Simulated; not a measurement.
# Sc3VH: one candidate of a structure search

The task: take a trial cell of Sc3VH to zero force and stress.

Method: DFT PBE, scalar-relativistic, plane waves, PAW.

## (1) Starting point

Symmetry: Pm-3m, No. 221, cubic system. Conventional cell: a = 4.373 Å, b = 4.373 Å, c = 4.373 Å, α = 90.00°, β = 90.00°, γ = 90.00°. Sc (site symmetry 4/mmm) is surrounded by 2 V at 2.19 Å and 8 Sc at 3.09 Å and 4 H at 3.09 Å. Around V (site symmetry m-3m) lie 6 Sc at 2.19 Å. Around H (site symmetry m-3m) lie 12 Sc at 3.09 Å.

Structure file:

```xyz
5
Lattice="4.3731 0.0000 0.0000 0.0000 4.3731 0.0000 0.0000 0.0000 4.3731" Properties=species:S:1:pos:R:3 pbc="T T T"
Sc    0.0000    2.1865    2.1865
Sc    2.1865    0.0000    2.1865
Sc    2.1865    2.1865    0.0000
V     2.1865    2.1865    2.1865
H     0.0000    0.0000    0.0000
```

A structure generator made this guess: species swapped into a database cell of CsPbBr3 (Pm-3m, No. 221), with H on the Cs sites, V on the Pb sites and Sc on the Br sites. Lengths come from tabulated atomic sizes and are only a guess.

## (2) A first look at the guess

input.yaml

```yaml
crystal:
  lattice:
    - [4.37309747, 0.0, 0.0]
    - [0.0, 4.37309747, 0.0]
    - [0.0, 0.0, 4.37309747]
  atoms:
    - { symbol: Sc, position: [0.0, 0.5, 0.5] }
    - { symbol: Sc, position: [0.5, 0.0, 0.5] }
    - { symbol: Sc, position: [0.5, 0.5, 0.0] }
    - { symbol: V, position: [0.5, 0.5, 0.5], spin: 2.0 }
    - { symbol: H, position: [0.0, 0.0, 0.0] }
basis:
  ecutwfc: 420
kpoints:
  mp_grid: { grid: [4, 4, 4] }
hamiltonian:
  xc: pbe
scf:
  occupations: { method: gaussian, width: 0.1 }
  lower_state_search: "off"
output:
  forces: true
  stress: true
  eigenvalues: true
  populations: true
magnetization:
  spin_polarized: true
```

On the command line:

```bash
$ dft run input.yaml --threads 1 --pin off --max-ram 2048MiB --backend cpu --events-out ev --progress --plain --runs-dir out
```

Standard output, cut to the lines that bear on the results:

```text
Warning: RAYON_NUM_THREADS=1 ignored (pool sized by the plan → 1); use --threads N
[...]
Pseudopotentials: kind: paw
Pseudopotential: Sc, paw, valence charge 11, recommended cutoff 420 eV (normal), Sc.paw
Pseudopotential: V, paw, valence charge 13, recommended cutoff 420 eV (normal), V.paw
Pseudopotential: H, paw, valence charge 1, recommended cutoff 420 eV (normal), H.paw
Functional definition: PBE
[...]
Crystal: 5 atoms, lattice volume = 83.631 Å³
Basis set: ecut = 420 eV, 1647 PW (Γ), exchange–correlation on 60×60×60 points (8 copies of the dense FFT grid, shifted against one another)
Bands: 30, of which v1, the nominal top of the filled ones, is band 24 counted from 1 (23 counted from 0)
Symmetry: 48 space group operations
Space group: Pm-3m (ITA 221), of the structure as read, at distance tolerance 4.4e-5 Å
[...]
WARN: the starting moments were not kept: the SCF closed with an absolute magnetisation of 5.9e-5 μB, where they sum to 2 μB in size (1 site). That is at most 0.1 of that sum. Measured as dr2_m measures the in/out step, that magnetisation stands 2.2e-10 eV from none, at or under the [...]
E sigma→0 (E₀):  -9328.546203 eV
Entropy (-TS):   -0.033659 eV (-6.732 meV/atom)
Fermi energy:    11.006813 eV
[...]
--- Forces (eV/Å), atoms counted from 1 ---
  atom   1  Sc     0.00000000     0.00000000    -0.00000000
  atom   2  Sc     0.00000000    -0.00000000     0.00000000
  atom   3  Sc     0.00000000    -0.00000000     0.00000000
  atom   4  V      0.00000000     0.00000000    -0.00000000
  atom   5  H     -0.00000000    -0.00000000    -0.00000000
[...]
--- Stress (GPa, compression-positive) ---
       24.474064       0.000000       0.000000
        0.000000      24.474064       0.000000
        0.000000       0.000000      24.474064
  P = ⅓ Tr σ = 24.4741 GPa (244.741 kbar)
--- Band table (eV; the first three rows and the last of 20) ---
[...]
--- Löwdin populations: 5 sites ---
  site symbol       q [e]    m [muB]
     0     Sc     10.8224     0.0000
     1     Sc     10.8224     0.0000
     2     Sc     10.8224     0.0000
     3      V     13.1096     0.0000
     4      H      1.1552    -0.0000
  spilling = 0.005703 (of n_electrons = 47.000000)
```

Wall time 4.7 s (1 thread of Intel Xeon 6975P-C (Granite Rapids), shared host); peak memory 0.42 GiB.

By site:

```csv
atom,Löwdin electrons
Sc1,10.82
Sc2,10.82
Sc3,10.82
V4,13.11
H5,1.16
```

The Löwdin counts miss 0.27 of the 47 electrons, which the atomic orbitals do not span, so they are no charges.

From the probe: pressure 24.5 GPa, largest force 0.00 eV/Å, gap on this mesh none (metal). A guess like this is first relaxed loosely on the coarse mesh.

## (3) A loose first relaxation

Edit input.yaml of step 2 so:

```diff
@@ -27 +27,6 @@
   spin_polarized: true
+relax:
+  adjacent_minimum: "off"
+  f_tol: 0.04
+  max_steps: 70
+  cell: { stress_tol: 0.4 }
```

On the command line:

```bash
$ dft run input.yaml --threads 1 --pin off --max-ram 2048MiB --backend cpu --events-out ev --progress --plain --runs-dir out
```

Standard output:

```text
Warning: RAYON_NUM_THREADS=1 ignored (pool sized by the plan → 1); use --threads N
Engine: dft, x86_64-unknown-linux-gnu
Pseudopotentials: kind: paw
Pseudopotential: Sc, paw, valence charge 11, recommended cutoff 420 eV (normal), Sc.paw
Pseudopotential: V, paw, valence charge 13, recommended cutoff 420 eV (normal), V.paw
Pseudopotential: H, paw, valence charge 1, recommended cutoff 420 eV (normal), H.paw
Functional definition: PBE
  parameter kappa = 0.804
  parameter beta = 0.06672455060314922
  exchange = pbe_x(kappa = kappa, mu = beta*pi^2/3)
  correlation = pbe_c(beta = beta)
Crystal: 5 atoms, lattice volume = 83.631 Å³
Basis set: ecut = 420 eV, 1647 PW (Γ), exchange–correlation on 60×60×60 points (8 copies of the dense FFT grid, shifted against one another)
Bands: 30, of which v1, the nominal top of the filled ones, is band 24 counted from 1 (23 counted from 0)
Symmetry: 48 space group operations
Space group: Pm-3m (ITA 221), of the structure as read, at distance tolerance 4.4e-5 Å
Magnetic group: BNS 221.92 (UNI 1594), of the structure as read, at distance tolerance 4.4e-5 Å
k-points: 10 of 64
Non-local potential: Sc, projectors of the file, l = 0: 3, l = 1: 2, l = 2: 3, l = 3: 1
Non-local potential: V, projectors of the file, l = 0: 3, l = 1: 2, l = 2: 3, l = 3: 1
Non-local potential: H, projectors of the file, l = 0: 2, l = 1: 1
PAW form: soft (Blöchl's): semilocal exchange-correlation on the pseudo side does not see the compensation charge
PAW one-centre angular grid: Sc, 590 points (default); XC on 64 Gauss nodes
PAW one-centre angular grid: V, 590 points (default); XC on 64 Gauss nodes
PAW one-centre angular grid: H, 110 points (default); XC on 64 Gauss nodes
Starting moments: Σ|m| = 2 μB on 1 of 5 sites
Initial wavefunctions: pseudopotential atomic-orbital guess
Functional: x = pbe(κ = 0.804, μ = 0.2195149727645171), c = pbe(β = 0.06672455060314922)
SCF iter   1: F=—  HF=-9341.632204 eV  |F-HF|=—  |Δ(HF+E_count)|=         —  Δρ=1.85e-1 (↑9.22e-2 ↓1.85e-1)  dr2=1.16e2  dr2_m=1.86e0  M=0.371 μB ∫|m|=0.555 μB  β_m=0.30  ethr=3.10e-3  ⟨swp⟩=4.8  Hψ=2112  notcnv=0
preconditioner: auto → Kerker (q_TF=auto, 2.478 Å⁻¹)  [metal: Δε(μ)=0.066 eV  Ē_g=4.869 eV  σ=0.100 eV  W_gap=0.36  n_scr=18 (ndim 8)  ℏωp=15.7 eV  f_vac=0.000  D(μ)=1.93/eV (n_scr^D=18)]
spin=Collinear: Kerker preconditioning applied to the charge; magnetization (m = ρ↑ − ρ↓) channel mixes plain (no charge-response kernel on spin).
SCF iter   2: F=—  HF=-9331.746090 eV  |F-HF|=—  |Δ(HF+E_count)|=    9.89e0  Δρ=8.51e-2 (↑8.51e-2 ↓3.74e-2)  dr2=1.01e1  dr2_m=1.05e0  M=0.528 μB ∫|m|=0.556 μB  β_m=0.30  ethr=3.10e-3  ⟨swp⟩=4.0  Hψ=1568  notcnv=0  defer=24
SCF iter   3: F=—  HF=-9330.157764 eV  |F-HF|=—  |Δ(HF+E_count)|=    1.59e0  Δρ=3.91e-2 (↑3.91e-2 ↓3.47e-2)  dr2=6.13e0  dr2_m=5.26e-1  M=0.460 μB ∫|m|=0.492 μB  β_m=0.30  ethr=3.10e-3  ⟨swp⟩=2.9  Hψ=1374  notcnv=0  defer=22
SCF iter   4: F=—  HF=-9328.581481 eV  |F-HF|=—  |Δ(HF+E_count)|=    1.58e0  Δρ=2.71e-2 (↑1.26e-2 ↓2.71e-2)  dr2=4.09e-1  dr2_m=1.93e-1  M=0.653 μB ∫|m|=0.679 μB  β_m=0.30  ethr=3.10e-3  ⟨swp⟩=3.6  Hψ=1407  notcnv=0  defer=24
SCF iter   5: F=—  HF=-9328.544018 eV  |F-HF|=—  |Δ(HF+E_count)|=   3.75e-2  Δρ=2.47e-2 (↑2.47e-2 ↓7.19e-3)  dr2=4.34e-1  dr2_m=1.60e-1  M=0.703 μB ∫|m|=0.709 μB  β_m=0.30  ethr=8.70e-4  ⟨swp⟩=2.5  Hψ=1345  notcnv=0  defer=26
SCF iter   6: F=—  HF=-9328.534271 eV  |F-HF|=—  |Δ(HF+E_count)|=   9.75e-3  Δρ=1.59e-2 (↑6.86e-3 ↓1.59e-2)  dr2=1.85e-1  dr2_m=9.31e-2  M=0.606 μB ∫|m|=0.612 μB  β_m=0.30  ethr=8.70e-4  ⟨swp⟩=2.6  Hψ=832  notcnv=0  defer=26
Mixer restart at iter 6: flushing history
spin-set hold released at iteration 6 (site moments contracting): the magnetisation degrees of freedom join the quasi-Newton model from the next iteration; the mixer history was flushed
SCF iter   7: F=—  HF=-9328.536657 eV  |F-HF|=—  |Δ(HF+E_count)|=   2.39e-3  Δρ=1.05e-2 (↑1.05e-2 ↓8.41e-3)  dr2=1.73e-2  dr2_m=6.63e-2  M=0.600 μB ∫|m|=0.604 μB  β_m=0.49  ethr=3.94e-4  ⟨swp⟩=2.1  Hψ=765  notcnv=0  defer=26
SCF iter   8: F=—  HF=-9328.550872 eV  |F-HF|=—  |Δ(HF+E_count)|=   1.42e-2  Δρ=9.02e-3 (↑3.57e-3 ↓9.02e-3)  dr2=5.19e-2  dr2_m=2.96e-2  M=0.535 μB ∫|m|=0.538 μB  β_m=0.63  ethr=3.68e-5  ⟨swp⟩=2.4  Hψ=1187  notcnv=0  defer=24
SCF iter   9: F=—  HF=-9328.559848 eV  |F-HF|=—  |Δ(HF+E_count)|=   8.98e-3  Δρ=3.04e-3 (↑3.04e-3 ↓5.78e-4)  dr2=8.70e-3  dr2_m=2.23e-3  M=0.463 μB ∫|m|=0.465 μB  β_m=0.83  ethr=3.68e-5  ⟨swp⟩=1.9  Hψ=847  notcnv=0  defer=24
SCF iter  10: F=—  HF=-9328.560987 eV  |F-HF|=—  |Δ(HF+E_count)|=   1.14e-3  Δρ=9.83e-4 (↑9.83e-4 ↓4.83e-4)  dr2=5.42e-4  dr2_m=3.61e-4  M=0.394 μB ∫|m|=0.398 μB  β_m=0.91  ethr=1.85e-5  ⟨swp⟩=1.6  Hψ=642  notcnv=0  defer=24
SCF iter  11: F=—  HF=-9328.561484 eV  |F-HF|=—  |Δ(HF+E_count)|=   4.98e-4  Δρ=5.55e-4 (↑3.49e-4 ↓5.55e-4)  dr2=2.23e-4  dr2_m=1.24e-4  M=0.332 μB ∫|m|=0.337 μB  β_m=0.96  ethr=1.15e-6  ⟨swp⟩=2.0  Hψ=963  notcnv=0  defer=24
SCF iter  12: F=—  HF=-9328.562027 eV  |F-HF|=—  |Δ(HF+E_count)|=   5.43e-4  Δρ=2.94e-4 (↑2.94e-4 ↓2.25e-4)  dr2=4.15e-5  dr2_m=4.62e-5  M=0.238 μB ∫|m|=0.243 μB  β_m=0.98  ethr=4.74e-7  ⟨swp⟩=2.1  Hψ=1004  notcnv=0  defer=24
SCF iter  13: F=—  HF=-9328.562810 eV  |F-HF|=—  |Δ(HF+E_count)|=   7.83e-4  Δρ=1.68e-4 (↑1.40e-4 ↓1.68e-4)  dr2=1.90e-5  dr2_m=1.39e-5  M=0.123 μB ∫|m|=0.126 μB  β_m=0.99  ethr=8.83e-8  ⟨swp⟩=3.0  Hψ=1212  notcnv=0  defer=24
SCF iter  14: F=—  HF=-9328.563001 eV  |F-HF|=—  |Δ(HF+E_count)|=   1.91e-4  Δρ=6.78e-5 (↑5.05e-5 ↓6.78e-5)  dr2=3.04e-6  dr2_m=2.24e-6  M=0.047 μB ∫|m|=0.048 μB  β_m=0.99  ethr=4.03e-8  ⟨swp⟩=3.0  Hψ=1197  notcnv=0  defer=24
SCF iter  15: F=—  HF=-9328.563029 eV  |F-HF|=—  |Δ(HF+E_count)|=   2.83e-5  Δρ=2.36e-5 (↑1.73e-5 ↓2.36e-5)  dr2=7.13e-7  dr2_m=1.91e-7  M=0.015 μB ∫|m|=0.015 μB  β_m=1.00  ethr=6.46e-9  ⟨swp⟩=3.0  Hψ=1204  notcnv=0  defer=24
SCF iter  16: F=—  HF=-9328.563032 eV  |F-HF|=—  |Δ(HF+E_count)|=   3.12e-6  Δρ=7.50e-6 (↑7.50e-6 ↓6.03e-6)  dr2=1.63e-7  dr2_m=1.21e-8  M=0.003 μB ∫|m|=0.003 μB  β_m=1.00  ethr=1.52e-9  ⟨swp⟩=3.0  Hψ=1150  notcnv=0  defer=24
iter 17 did not close the SCF: its close was put off for a magnetic moment that had not settled (scf_convergence_deferred on its scf_iter line)
SCF iter  17: F=-9328.563032 eV  HF=-9328.563032 eV  |F-HF|=7.18e-9  |Δ(HF+E_count)|=   1.51e-7  Δρ=2.62e-6 (↑1.78e-6 ↓2.62e-6)  dr2=1.45e-8  dr2_m=1.28e-9  M=0.001 μB ∫|m|=0.001 μB  β_m=1.00  ethr=2.13e-10  ⟨swp⟩=9.9  Hψ=2710  notcnv=0
iter 18 did not close the SCF: its close was put off for a magnetic moment that had not settled (scf_convergence_deferred on its scf_iter line)
SCF iter  18: F=-9328.563032 eV  HF=-9328.563032 eV  |F-HF|=2.89e-9  |Δ(HF+E_count)|=   1.64e-8  Δρ=1.22e-6 (↑6.03e-7 ↓1.22e-6)  dr2=3.59e-9  dr2_m=9.55e-11  M=0.000 μB ∫|m|=0.000 μB  β_m=1.00  ethr=3.09e-11  ⟨swp⟩=1.9  Hψ=1866  notcnv=0
SCF iter  19: F=-9328.563032 eV  HF=-9328.563032 eV  |F-HF|=1.24e-10  |Δ(HF+E_count)|=  3.09e-11  Δρ=2.02e-7 (↑2.02e-7 ↓1.96e-7)  dr2=1.56e-10  dr2_m=3.67e-12  M=0.000 μB ∫|m|=0.000 μB  ethr=7.65e-12  ⟨swp⟩=1.1  Hψ=1382  notcnv=0
WARN: the starting moments were not kept: the SCF closed with an absolute magnetisation of 5.9e-5 μB, where they sum to 2 μB in size (1 site). That is at most 0.1 of that sum. Measured as dr2_m measures the in/out step, that magnetisation stands 2.2e-10 eV from none, at or under the dr2_threshold of 1.0e-7 eV: it is no larger than a step whose dr2_m would equal this threshold. The system may hold no moment; this SCF shows only that its start led to no more than that. To try another start: raise the starting moments (crystal.atoms[].spin, magnetization.per_species, magnetization.initial_magnetization, or on a non-collinear deck that types none of these the spinor_matrix: blocks that start its atoms; where the total moment is fixed, keep their sum and leave initial_magnetization as it is; typed ones take the place of any that the run laid by itself, positive ones on a crystal's lanthanoids without a Hubbard term where scf.initial_density.shell_occupations: [] is typed) or, if the notice of its spin-set hold's release reads "site moments contracting" or "site moments show no strong build", lengthen the hold (scf.mixing.spin_hold: { on: { confirm: 4 } }). Each may lead to a state that holds a moment. A second SCF, from the converged charge density, with the starting moments and any scf.initial_density.shell_occupations laid on it anew, would have followed, and was not run: the deck does not ask for one (magnetization.retry_lost_moments is false, the default). To let it run, set magnetization.retry_lost_moments: true and run the deck again, where that key's refused combinations let it; where memory then withholds it, that run's warning says so.
SCF 1 converged in 19 iterations: F = -9328.563032 eV  dr2 = 1.56e-10
relax step   1: F+E_penalty+E_count = -9328.56303244 eV  Δ(F+E_penalty+E_count) = +0.000e0 eV  max|allowed force component| = 3.158e-29 eV/Å  Δτ_max = 0.0000 Å  P = +24.474 GPa  Ω = 83.631 Å³  (19 SCF iters, dr2 threshold 1.00e-7 eV, accepted)
[... from here on, the SCF cycles and remarks between the steps are left out ...]
relax step   2: F+E_penalty+E_count = -9329.93738318 eV  Δ(F+E_penalty+E_count) = -1.374e0 eV  max|allowed force component| = 1.241e-29 eV/Å  Δτ_max = 0.0000 Å  P = +11.196 GPa  Ω = 96.468 Å³  energy of the carried Pulay correction = -4.689e-3 eV  (19 SCF iters, dr2 threshold 5.00e-7 eV, accepted)
relax step   3: F+E_penalty+E_count = -9330.52228346 eV  Δ(F+E_penalty+E_count) = -5.849e-1 eV  max|allowed force component| = 1.873e-29 eV/Å  Δτ_max = 0.0000 Å  P = +2.827 GPa  Ω = 110.742 Å³  energy of the carried Pulay correction = -9.183e-3 eV  (14 SCF iters, dr2 threshold 5.00e-7 eV, accepted)
relax step   4: F+E_penalty+E_count = -9330.58037237 eV  Δ(F+E_penalty+E_count) = -5.809e-2 eV  max|allowed force component| = 5.659e-29 eV/Å  Δτ_max = 0.0000 Å  P = +0.518 GPa  Ω = 116.560 Å³  energy of the carried Pulay correction = -1.083e-2 eV  (11 SCF iters, dr2 threshold 5.00e-7 eV, accepted)
relax step   5: F+E_penalty+E_count = -9330.58217783 eV  Δ(F+E_penalty+E_count) = -1.805e-3 eV  max|allowed force component| = 9.556e-29 eV/Å  Δτ_max = 0.0000 Å  P = -0.052 GPa  Ω = 118.093 Å³  energy of the carried Pulay correction = -1.125e-2 eV  (10 SCF iters, dr2 threshold 5.00e-7 eV, accepted)
relax step   6: F+E_penalty+E_count = -9330.62266345 eV  Δ(F+E_penalty+E_count) = -4.049e-2 eV  max|allowed force component| = 7.053e-29 eV/Å  Δτ_max = 0.0000 Å  P = +0.564 GPa  Ω = 118.093 Å³  stress off target by 5.64e-1 GPa  SCF on the basis re-selected at this cell (its energy is not comparable with the rows above)  (8 SCF iters)
relax step   7: F+E_penalty+E_count = -9330.62541716 eV  Δ(F+E_penalty+E_count) = -2.754e-3 eV  max|allowed force component| = 1.236e-29 eV/Å  Δτ_max = 0.0000 Å  P = +0.095 GPa  Ω = 119.634 Å³  energy of the carried Pulay correction = -3.993e-4 eV  (10 SCF iters, dr2 threshold 5.00e-7 eV, accepted)
relax step   8: F+E_penalty+E_count = -9330.62573258 eV  Δ(F+E_penalty+E_count) = -3.154e-4 eV  max|allowed force component| = 3.448e-29 eV/Å  Δτ_max = 0.0000 Å  P = +0.092 GPa  Ω = 119.634 Å³  stress off target by 9.23e-2 GPa  SCF on the basis re-selected at this cell (its energy is not comparable with the rows above)  (5 SCF iters)
basis re-selected at this cell: Δ(F+E_penalty+E_count) = -3.154e-4 eV, ΔP = -0.002 GPa vs the last step (what re-selecting the basis moved, of the pressure what is left beyond the Pulay correction that the steps carried, after the strain that the cell walked since its last selection, with what the two solves' SCF thresholds leave and, on support functions, any second-order correction that the steps lacked; it is no measure of the basis error at this ecutwfc). This SCF's stress stands 9.23e-2 GPa from its target on what of the cell is left free (relax.cell.stress_tol is 4.00e-1 GPa) and its largest allowed force component is 3.45e-29 eV/Å (relax.f_tol is 4.00e-2 eV/Å): within both
SCF converged after 5 iterations
Magnetization: -0.9217 μB (23.0391 up, 23.9609 down)
Absolute magnetization: 0.9294 μB (∫|ρ↑−ρ↓|, with the PAW one-centre terms)
Spin contamination: 0.0240 ħ² per cell (⟨S²⟩ above its minimum at these occupations)
Per-site moments (μB) at R_I (Å): [(-0.0661386596421904, 1.0162774039615416), (-0.0661386596421905, 1.0162774039615416), (-0.06613865964219046, 1.0162774039615416), (-0.4023725617124183, 1.0162774039615416), (-0.013899738655269687, 1.4372332878157326)]
Free energy (F): -9330.625733 eV
Harris-Foulkes:  -9330.625733 eV  (|F-HF|=3.64e-11)
Internal energy: -9330.592970 eV  (E = F + TS)
E sigma→0 (E₀):  -9330.609351 eV
Entropy (-TS):   -0.032762 eV (-6.552 meV/atom)
Fermi energy:    6.906697 eV
--- Per-component energies (eV) ---
  E_band       = -853.227144
  E_kinetic    = 1132.573483
  E_local      = -5334.182477  (includes V_loc(G=0)·N_el)
  E_nonlocal   = 215.118520
  E_hartree    = 2124.176717
  E_xc         = -448.634355
  E_vxc        = -559.507487  (∫ρ·V_xc dr)
  E_paw        = -3985.071858  (= ΣΔE_a)
  E_vpaw       = -555.582929  (= ΣTr[D̂ρ^β])
  E_aug_tail   = -0.000549  (compensation charges beyond the density's cutoff)
  E_ewald      = -3034.572451
  E_smearing   = -0.032762  (= −TS)
  E_closure    = -0.000000  (closes the sum)
  Σ components = -9330.625733   (vs F -9330.625733, Δ=0.00e0)
--- Forces (eV/Å), atoms counted from 1 ---
  atom   1  Sc    -0.00000000     0.00000000     0.00000000
  atom   2  Sc    -0.00000000    -0.00000000    -0.00000000
  atom   3  Sc     0.00000000     0.00000000    -0.00000000
  atom   4  V     -0.00000000    -0.00000000     0.00000000
  atom   5  H      0.00000000    -0.00000000    -0.00000000
  max |Σ_I F_I| component: 5.90e-29 eV/Å
--- Stress (GPa, compression-positive) ---
        0.092250      -0.000000       0.000000
       -0.000000       0.092250       0.000000
        0.000000       0.000000       0.092250
  P = ⅓ Tr σ = 0.0923 GPa (0.923 kbar)
--- Band table (eV; the first three rows and the last of 20) ---
  k-point 0 ↑: bands = ["-56.0299", "-42.6687", "-42.6476", "-42.6476", "-30.0427", "-30.0427", "-30.0427", "-21.4003", "-21.4003", "-21.4003", "-21.3698", "-21.3698", "-21.3698", "-21.0940", "-21.0940", "-21.0940", "2.0884", "5.0433", "5.1483", "5.1483", "5.1483", "5.8634", "5.8634", "7.1139", "7.1139", "8.4235", "8.6222", "8.6222", "8.6222", "9.0411"]
[... 3 lines left out ...]
--- Relaxed structure (6 steps of the walk, 6 accepted, 2 SCFs on fresh bases) ---
  F+E_penalty+E_count = -9330.62573258 eV   max|allowed force component| = 3.448e-29 eV/Å   (the final SCF, on the basis selected at the relaxed cell)
  cell:  # Å, volume = 119.6341 Å³
    - [4.92740559496505, 5.7777898331617076e-34, -3.916057553587379e-33]
    - [1.2197556314452493e-33, 4.92740559496505, -1.2839532962581572e-34]
    - [-4.429638872090642e-33, -1.925929944387236e-34, 4.92740559496505]
  atoms:
    - { symbol: Sc, position: [1.4680135819184888e-36, 0.5, 0.5] }
    - { symbol: Sc, position: [0.5, -6.6519365432204065e-37, 0.5] }
    - { symbol: Sc, position: [0.5, 0.5, 3.440656835028216e-38] }
    - { symbol: V, position: [0.5, 0.5, 0.5] }
    - { symbol: H, position: [-2.890151738375345e-36, 1.3762627333767518e-37, -2.2364269412738832e-37] }
--- Löwdin populations: 5 sites ---
  site symbol       q [e]    m [muB]
     0     Sc     10.7313    -0.1404
     1     Sc     10.7313    -0.1404
     2     Sc     10.7313    -0.1404
     3      V     13.1660    -0.4835
     4      H      1.2369     0.0091
  spilling = 0.008575 (of n_electrons = 47.000000)
```

Wall time 32 s (1 thread of Intel Xeon 6975P-C (Granite Rapids), shared host); peak memory 0.49 GiB.

The steps of the relaxation:

```
step  energy from step 1 (eV/cell)  largest force component (eV/Å)  pressure (GPa)  volume (Å³)
   1                        0.0000                          0.0000           24.47        83.63
   2                       -1.3744                          0.0000           11.20        96.47
   3                       -1.9593                          0.0000            2.83       110.74
   4                       -2.0173                          0.0000            0.52       116.56
   5                       -2.0191                          0.0000           -0.05       118.09
   6                       -2.0596                          0.0000            0.56       118.09
   7                       -2.0624                          0.0000            0.09       119.63
   8                       -2.0627                          0.0000            0.09       119.63
```

Step 1 is the start. Steps 6, 8 each repeat the geometry before them on a plane-wave basis chosen anew, so the energy can jump there without any move.

|  | before | after | change |
| --- | --- | --- | --- |
| a (Å) | 4.373 | 4.927 | +12.7 % |
| b (Å) | 4.373 | 4.927 | +12.7 % |
| c (Å) | 4.373 | 4.927 | +12.7 % |
| volume (Å³/atom) | 16.73 | 23.93 | +43.0 % |
| shortest distance (Å) | 2.187 | 2.464 | +12.7 % |
| space group (0.01 Å) | Pm-3m | Pm-3m | same |

The run keeps the 48 symmetry operations of the start, so it could not have lowered the symmetry.

By site:

```csv
atom,moment in the atom's sphere (μB),Löwdin electrons
Sc1,-0.07,10.73
Sc2,-0.07,10.73
Sc3,-0.07,10.73
V4,-0.40,13.17
H5,-0.01,1.24
```

The Löwdin counts miss 0.40 of the 47 electrons, which the atomic orbitals do not span, so they are no charges.

[end of part 1 of 2]
